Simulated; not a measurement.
# NbAl: the cost of one run

Program: an electronic-structure code. Level of theory: DFT PBEsol, scalar-relativistic, plane waves, PAW. These are calculated values, not measurements.

1 further run of the same task is left out (set aside as unsound or not needed).

## Step 1: Starting point

Symmetry: R-3m, No. 166, trigonal system. Conventional cell: a = 2.975 Å, b = 2.975 Å, c = 26.884 Å, α = 90.00°, β = 90.00°, γ = 120.00°. Around Al (site symmetry 3m) lie 3 Ag at 2.76 Å and 9 Al at 2.80 to 2.98 Å. Ag (site symmetry 3m) has 3 Al at 2.76 Å and 9 Ag at 2.96 to 2.98 Å as nearest neighbours.

Structure file:

```xyz
4
Lattice="1.4877 0.8589 8.9613 -1.4877 0.8589 8.9613 0.0000 -1.7179 8.9613" Properties=species:S:1:pos:R:3 pbc="T T T"
Al    0.0000    0.0000   10.0699
Al    0.0000    0.0000   16.8140
Ag    0.0000    0.0000   23.6095
Ag    0.0000    0.0000    3.2745
```

The structure comes from the Crystallography Open Database.

## Step 2: One element swapped, cell strained: Ag → Nb, first probe

The change: Nb takes all sites of Ag, and lengths are scaled by 1.043 as a first guess of the size; strain xx, yy, zz, yz, xz, xy = +1.7, +1.7, +10.7, +0.0, +0.0, +0.0 %; atoms moved by 0.10 Å root mean square, at most 0.13 Å.

Input file input.yaml:

```yaml
crystal:
  lattice:
    - [1.5780903718, 0.9111109011, 10.3467221251]
    - [-1.5780903718, 0.9111109011, 10.3467221251]
    - [0.0, -1.822221802, 10.3467221251]
  atoms:
    - { symbol: Al, position: [0.3768073358, 0.3768073358, 0.3768073358] }
    - { symbol: Al, position: [0.6231926642, 0.6231926642, 0.6231926642] }
    - { symbol: Nb, position: [0.8734390569, 0.8734390569, 0.8734390569] }
    - { symbol: Nb, position: [0.1265609431, 0.1265609431, 0.1265609431] }
basis:
  ecutwfc: 420
kpoints:
  mp_grid: { grid: [6, 6, 6] }
hamiltonian:
  xc: pbesol
scf:
  occupations: { method: gaussian, width: 0.1 }
output:
  forces: true
  stress: true
  eigenvalues: true
```

What time and memory should one allow on 1 thread of an Arm CPU, shared host?

About 3.4 s, with a peak of 0.35 GiB.
